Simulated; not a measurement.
**Ta2GaNi3: from a guess to a relaxed structure**

Aim: relax a trial structure of Ta2GaNi3 and see where it ends.

Computed with an electronic-structure code (DFT PBE, scalar-relativistic, plane waves, PAW, unless a step's input says otherwise).

### 1 The starting structure

It takes space group P6mm (No. 183, hexagonal). Conventional cell: a = 3.762 Å, b = 3.762 Å, c = 6.389 Å, α = 90.00°, β = 90.00°, γ = 120.00°. Ta (site symmetry 3m) is surrounded by 3 Ta at 2.17 Å and 3 Ni at 2.33 Å. Around Ga (site symmetry 6mm) lie 7 Ni at 2.18 to 2.48 Å. Around Ni (site symmetry 3m) lie 3 Ni at 2.17 Å and 3 Ga at 2.18 Å. Ni (site symmetry 6mm) has 6 Ta at 2.33 Å and 1 Ga at 2.48 Å as nearest neighbours.

Coordinates:

```cif
data_structure
_symmetry_space_group_name_H-M 'P 1'
_symmetry_Int_Tables_number 1
_cell_length_a 3.7618
_cell_length_b 3.7618
_cell_length_c 6.3890
_cell_angle_alpha 90.000
_cell_angle_beta 90.000
_cell_angle_gamma 120.000
_cell_volume 78.30
loop_
_atom_site_label
_atom_site_type_symbol
_atom_site_fract_x
_atom_site_fract_y
_atom_site_fract_z
_atom_site_occupancy
Ta1 Ta 0.33333 0.66667 0.47841 1
Ta2 Ta 0.66667 0.33333 0.47841 1
Ga1 Ga 0.00000 0.00000 0.95924 1
Ni1 Ni 0.33333 0.66667 0.98968 1
Ni2 Ni 0.66667 0.33333 0.98968 1
Ni3 Ni 0.00000 0.00000 0.34681 1
```

The cell is invented: random cell by space group and Wyckoff sites (P6mm, No. 183). Lengths come from tabulated atomic sizes and are only a guess.

### 2 The guess as it stands, on a coarse mesh

Contents of input.yaml:

```yaml
crystal:
  lattice:
    - [3.76179228, 0.0, 0.0]
    - [-1.88089614, 3.25780768, 0.0]
    - [0.0, 0.0, 6.38897234]
  atoms:
    - { symbol: Ta, position: [0.33333333, 0.66666667, 0.47840745] }
    - { symbol: Ta, position: [0.66666667, 0.33333333, 0.47840745] }
    - { symbol: Ga, position: [0.0, 0.0, 0.95923584] }
    - { symbol: Ni, position: [0.33333333, 0.66666667, 0.98967979], spin: 2.0 }
    - { symbol: Ni, position: [0.66666667, 0.33333333, 0.98967979], spin: 2.0 }
    - { symbol: Ni, position: [0.0, 0.0, 0.34680596], spin: 2.0 }
basis:
  ecutwfc: 420
kpoints:
  mp_grid: { grid: [6, 6, 4] }
hamiltonian:
  xc: pbe
scf:
  occupations: { method: gaussian, width: 0.1 }
  lower_state_search: "off"
output:
  forces: true
  stress: true
  eigenvalues: true
  populations: true
magnetization:
  spin_polarized: true
```

Run with:

```sh
dft run input.yaml --threads 4 --pin off --max-ram 8192MiB --backend cpu --events-out ev --progress --plain --runs-dir out
```

The program printed (excerpt; [...] marks lines left out):

```text
Warning: RAYON_NUM_THREADS=4 ignored (pool sized by the plan → 4); use --threads N
[...]
Pseudopotentials: kind: paw
Pseudopotential: Ta, paw, valence charge 13, recommended cutoff 420 eV (normal), Ta.paw
Pseudopotential: Ga, paw, valence charge 13, recommended cutoff 420 eV (normal), Ga.paw
Pseudopotential: Ni, paw, valence charge 18, recommended cutoff 420 eV (normal), Ni.paw
Functional definition: PBE
[...]
Crystal: 6 atoms, lattice volume = 78.298 Å³
Basis set: ecut = 420 eV, 1533 PW (Γ), exchange–correlation on 54×54×90 points (8 copies of the dense FFT grid, shifted against one another)
Bands: 60, of which v1, the nominal top of the filled ones, is band 47 counted from 1 (46 counted from 0)
[...]
  atom   3  Ga    -0.00000000    -0.00000000    -2.07121198
  atom   4  Ni    -0.00000000    -0.00000000     0.44110099
  atom   5  Ni     0.00000000     0.00000000     0.44110099
  atom   6  Ni    -0.00000000     0.00000000    -4.92674833
[...]
--- Stress (GPa, compression-positive) ---
      125.560216       0.000000       0.000000
        0.000000     125.560216      -0.000000
        0.000000       0.000000      -5.842330
  P = ⅓ Tr σ = 81.7594 GPa (817.594 kbar)
--- Band table (eV; the first three rows and the last of 42) ---
[...]
--- Löwdin populations: 6 sites ---
  site symbol       q [e]    m [muB]
     0     Ta     13.1037     0.0689
     1     Ta     13.1037     0.0689
     2     Ga     13.7991    -0.0015
     3     Ni     17.5413    -0.0048
     4     Ni     17.5413    -0.0048
     5     Ni     17.3880     0.0839
  spilling = 0.005621 (of n_electrons = 93.000000)
```

Run time: 15 s. Hardware: 4 threads of Arm Neoverse V2, shared host; peak memory 0.49 GiB.

By site:

| atom | moment in the atom's sphere (μB) | Löwdin electrons |
| --- | --- | --- |
| Ta1 | 0.04 | 13.10 |
| Ta2 | 0.04 | 13.10 |
| Ga3 | 0.00 | 13.80 |
| Ni4 | -0.01 | 17.54 |
| Ni5 | -0.01 | 17.54 |
| Ni6 | 0.09 | 17.39 |

The Löwdin counts miss 0.52 of the 93 electrons, which the atomic orbitals do not span, so they are no charges.

Read-out: pressure 81.8 GPa, largest force 4.93 eV/Å, gap on this mesh none (metal). A cheap, loose relaxation comes first.

[end of part 1 of 3]
